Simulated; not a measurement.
# C6H5ClO3Ru: the cost of one run

Computed with an electronic-structure code (DFT LDA, Gaussian basis def2-tzvp, unless a step's input says otherwise).

## 1. The starting structure

Bond lengths (14 of 17 bonds, heavy atoms first): Ru1–C2 2.260 Å, Ru1–C3 2.260 Å, Ru1–C4 2.170 Å, C2–C4 1.416 Å, C3–C4 1.416 Å, Ru1–C10 1.940 Å, C10–O11 1.140 Å, Ru1–C12 1.940 Å, C12–O13 1.140 Å, Ru1–C14 1.940 Å, C14–O15 1.140 Å, Ru1–Cl16 2.420 Å, C4–H5 1.080 Å, C2–H6 1.080 Å. Angles (14 of 42 angles, heavy atoms first): Ru1–C2–C4 67.9°, C2–Ru1–C3 66.0°, C2–Ru1–C4 37.2°, C2–Ru1–C10 173.7°, C2–Ru1–C12 107.7°, C2–Ru1–C14 90.0°, C2–Ru1–Cl16 90.0°, C3–Ru1–C4 37.2°, C3–Ru1–C10 107.7°, C3–Ru1–C12 173.7°, C3–Ru1–C14 90.0°, C3–Ru1–Cl16 90.0°, C4–Ru1–C10 137.3°, C4–Ru1–C12 137.3°.

As a file:

```xyz
16

Ru    0.0000    0.0000    0.0000
C     2.2106    0.4699    0.0000
C     0.4699    2.2106    0.0000
C     1.4571    1.4571    0.6800
H     2.0304    2.0304    1.3935
H     2.6187    0.6917   -0.9750
H     2.8132   -0.2231    0.5685
H    -0.2231    2.8132    0.5685
H     0.6917    2.6187   -0.9750
C    -1.9304   -0.1930    0.0000
O    -3.0647   -0.3065    0.0000
C    -0.1930   -1.9304    0.0000
O    -0.3065   -3.0647    0.0000
C     0.0000    0.0000    1.9400
O     0.0000    0.0000    3.0800
Cl    0.0000    0.0000   -2.4200
```

## 2. Relaxing the atoms: C6H5ClO3Ru

Contents of input.yaml:

```yaml
relax:
  f_tol: 0.001
  max_steps: 200
crystal:
  periodic: [false, false, false]
  atoms:
    - { symbol: Ru, position_ang: [0.0, 0.0, 0.0] }
    - { symbol: C, position_ang: [2.21061, 0.46988, 0.0] }
    - { symbol: C, position_ang: [0.46988, 2.21061, 0.0] }
    - { symbol: C, position_ang: [1.45713, 1.45713, 0.68003] }
    - { symbol: H, position_ang: [2.03043, 2.03043, 1.39351] }
    - { symbol: H, position_ang: [2.61872, 0.69169, -0.97501] }
    - { symbol: H, position_ang: [2.81316, -0.22307, 0.56846] }
    - { symbol: H, position_ang: [-0.22307, 2.81316, 0.56846] }
    - { symbol: H, position_ang: [0.69169, 2.61872, -0.97501] }
    - { symbol: C, position_ang: [-1.93037, -0.19304, 0.0] }
    - { symbol: O, position_ang: [-3.06471, -0.30647, 0.0] }
    - { symbol: C, position_ang: [-0.19304, -1.93037, 0.0] }
    - { symbol: O, position_ang: [-0.30647, -3.06471, 0.0] }
    - { symbol: C, position_ang: [0.0, 0.0, 1.94] }
    - { symbol: O, position_ang: [0.0, 0.0, 3.08] }
    - { symbol: Cl, position_ang: [0.0, 0.0, -2.42] }
basis:
  gaussian: { orbitals: def2-tzvp }
hamiltonian:
  xc: lda
```

Launch:

```
$ dft run input.yaml --threads 4 --pin off --max-ram 6144MiB --backend cpu --events-out ev --progress --plain --runs-dir out
```

**Question.** How long does this run take on 4 threads of Arm Neoverse N1, shared host, and how much memory does it need?

About 2.9 min, with a peak of 0.9 GiB.
